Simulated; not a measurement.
**Sb2Au: substituted relatives**

One table from this session's results is given with a row withheld; the runs are named, their logs left out.

Computed with an electronic-structure code (DFT PBE, scalar-relativistic, plane waves, PAW, unless a step's input says otherwise).

2 further runs of the same task are left out: 2 set aside as unsound or not needed.

## The structure to begin with

Symmetry: Fm-3m, No. 225, cubic system. Conventional cell: a = 6.881 Å, b = 6.881 Å, c = 6.881 Å, α = 90.00°, β = 90.00°, γ = 90.00°. Sb (site symmetry -43m) has 4 Au at 2.98 Å as nearest neighbours. Au (site symmetry m-3m) has 8 Sb at 2.98 Å as nearest neighbours.

Structure file:

```
Sb Au
1.0
     0.00000    3.44063    3.44063
     3.44063    0.00000    3.44063
     3.44063    3.44063    0.00000
Sb Au
2 1
Cartesian
  1.7203 1.7203 1.7203
  5.1610 5.1610 5.1610
  0.0000 0.0000 0.0000
```

It is the result of an earlier relaxation at this level (volume 27.15 Å³/atom; gap on the mesh: none (metal)).

The first run:

Contents of input.yaml:

```yaml
crystal:
  lattice:
    - [0.0, 3.2135749043, 3.2135749043]
    - [3.2135749043, 0.0, 3.2135749043]
    - [3.2135749043, 3.2135749043, 0.0]
  atoms:
    - { symbol: As, position: [0.25, 0.25, 0.25] }
    - { symbol: As, position: [0.75, 0.75, 0.75] }
    - { symbol: Au, position: [0.0, 0.0, 0.0] }
basis:
  ecutwfc: 420
kpoints:
  mp_grid: { grid: [6, 6, 6] }
hamiltonian:
  xc: pbe
scf:
  occupations: { method: gaussian, width: 0.1 }
output:
  forces: true
  stress: true
  eigenvalues: true
```

Steps of the session up to this table: Quick check of gap, pressure and forces (As2Au); Relaxing cell and atoms (As2Au); Quick check of gap, pressure and forces (AgSb2); The relaxation (AgSb2); Probe: one point at the start (Ta2Au); Coarse relaxation (Ta2Au); Full relaxation (Ta2Au).

One table of the session follows, with a row left open; its other results are not shown here.

Lengths are those of the vectors of the cell that was run:

```
   swap  volume (Å³/atom)  a (Å)  b (Å)  c (Å)  ΔH_f (eV/atom)
   none             27.15  4.866  4.866  4.866           0.060
Sb → Al             18.55  4.286  4.286  4.286          -0.434
 Sb → W                 ?      ?      ?      ?               ?
Sb → As             21.54  4.504  4.504  4.504           0.178
Au → Ag             27.18  4.867  4.867  4.867           0.138
Sb → Ta             20.95  4.463  4.463  4.463           0.704
```

Estimate the missing values for Sb → W.

As computed: volume (Å³/atom): 19.33; a (Å): 4.345; b (Å): 4.345; c (Å): 4.345; ΔH_f (eV/atom): 1.413. In the column «volume (Å³/atom)» it lies between Sb → Al (18.55) and Sb → Ta (20.95).

Lengths are those of the computed cell. Formation energies count from the elements' standard states in the same functional (gases as molecules), at zero temperature and without zero-point motion. Rows of earlier swaps come from the sessions before.

Wall times with 3 atoms in the input: PBE single point (3 runs), 0.89 to 1 s each; PBE cell relaxation (7 runs), 6.3 to 28 s each. They ran on one thread of Arm Neoverse V1 (where recorded). Launch command of the longest: `dft run input.yaml --threads 1 --pin off --max-ram 2560MiB --backend cpu --events-out ev --progress --plain --runs-dir out`. The times give a sense of scale, and aren't a controlled comparison. Some hosts were shared, so the times are rough. The program was a development build.
